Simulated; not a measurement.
**GePH2 (sextet): inputs that go wrong**

2 inputs are run for GePH2 (sextet) as typed; the log has to tell whether the result can be used and what must change.

Program: an electronic-structure code, Gaussian basis. Level of theory: the settings change from run to run. These are calculated values, not measurements.

21 further runs of the same task are left out: 13 that didn't finish, 8 set aside as unsound or not needed.

## (1) What is computed

The geometry is a PBE0/def2-TZVP stationary point (not a proven minimum) of the parent state, kept for this charge and spin. No spin-orbit coupling is included. 

4 atoms, charge 0, spin multiplicity 6.

Atoms are counted from 1 here; the program's logs count them from 0.

Bond lengths: Ge1–P2 2.570 Å, P2–H3 1.417 Å, P2–H4 1.417 Å. Angles: Ge1–P2–H3 131.2°, Ge1–P2–H4 131.2°, H3–P2–H4 97.5°.

## (2) Attempt 1

The input, in.yaml:

```yaml
crystal:
  periodic: [false, false, false]
  atoms:
    - {symbol: Ge, position_ang: [0.000000, 0.000000, 0.820452]}
    - {symbol: P, position_ang: [0.000000, 0.000000, -1.749476]}
    - {symbol: H, position_ang: [0.000000, 1.065765, -2.683586]}
    - {symbol: H, position_ang: [0.000000, -1.065765, -2.683586]}
basis:
  gaussian: {orbitals: cc-pVDZ}
magnetization: {spin_polarized: false, initial_magnetization: 5}
hamiltonian: {xc: r2scan}
correlation: {active_space: {window: {electrons: 7, orbitals: 7}}}
```

On the command line:

```
dft run in.yaml --threads 1 --pin off --events-out ev --progress --plain --max-ram 2393MiB
```

Standard output:

```text
Error: invalid value for `correlation.active_space`: it starts from restricted Hartree–Fock orbitals; set hamiltonian.xc: hf without magnetization.spin_polarized
```

Run time: 0.03 s. Hardware: 1 thread of Intel Xeon 6975P-C, shared host.

Diagnosis: The run was refused. An active space is asked on a functional's orbitals. Fix: start from Hartree-Fock.

## (3) Attempt 2

The input, in.yaml:

```yaml
crystal:
  periodic: [false, false, false]
  atoms:
    - {symbol: Ge, position_ang: [0.000000, 0.000000, 0.820452]}
    - {symbol: P, position_ang: [0.000000, 0.000000, -1.749476]}
    - {symbol: H, position_ang: [0.000000, 1.065765, -2.683586]}
    - {symbol: H, position_ang: [0.000000, -1.065765, -2.683586]}
basis:
  gaussian: {orbitals: 6-31G}
magnetization: {spin_polarized: false, initial_magnetization: 5}
correlation: {method: mp4, electrons: outside_noble_gas}
scf: {lower_state_search: light}
output: {forces: true}
```

Same command.

Standard output:

```text
Error: YAML parse error: error: line 11 column 23: unknown variant `mp4`, expected one of mp2, rpa, ccsd, ccsd_t, bccd, bccd_t, ccsdt, ccsdt_q, ccsdt_q_b, ccsdtq, fci, sc_nevpt2, fic_nevpt4_sd, fic_mrcisd_q, fic_mrcisd_q_relaxed
  --> <input>:11:23
   |
 9 |   gaussian: {orbitals: 6-31G}
10 | magnetization: {spin_polarized: false, initial_magnetization: 5}
11 | correlation: {method: mp4, electrons: outside_noble_gas}
   |                       ^ unknown variant `mp4`, expected one of mp2, rpa, ccsd, ccsd_t, bccd, bccd_t, ccsdt, ccsdt_q, ccsdt_q_b, ccsdtq, fci, sc_nevpt2, fic_nevpt4_sd, fic_mrcisd_q, fic_mrcisd_q_relaxed
12 | scf: {lower_state_search: light}
13 | output: {forces: true}
   |
```

It took 0.03 s on 1 thread of Intel Xeon 6975P-C, shared host.

**Diagnosis.** The run was refused. The method's name isn't one that the program knows. Cure: name one from the list in the message.

## (4) How the runs ended

| attempt | level | ended | cause | time |
| --- | --- | --- | --- | --- |
| 1 | CASSCF(7,7)/cc-pVDZ | refused | an active space is asked on a functional's orbitals | 0.03 s |
| 2 | 'mp4'/6-31G | refused | the method's name isn't one that the program knows | 0.03 s |

2 refused.
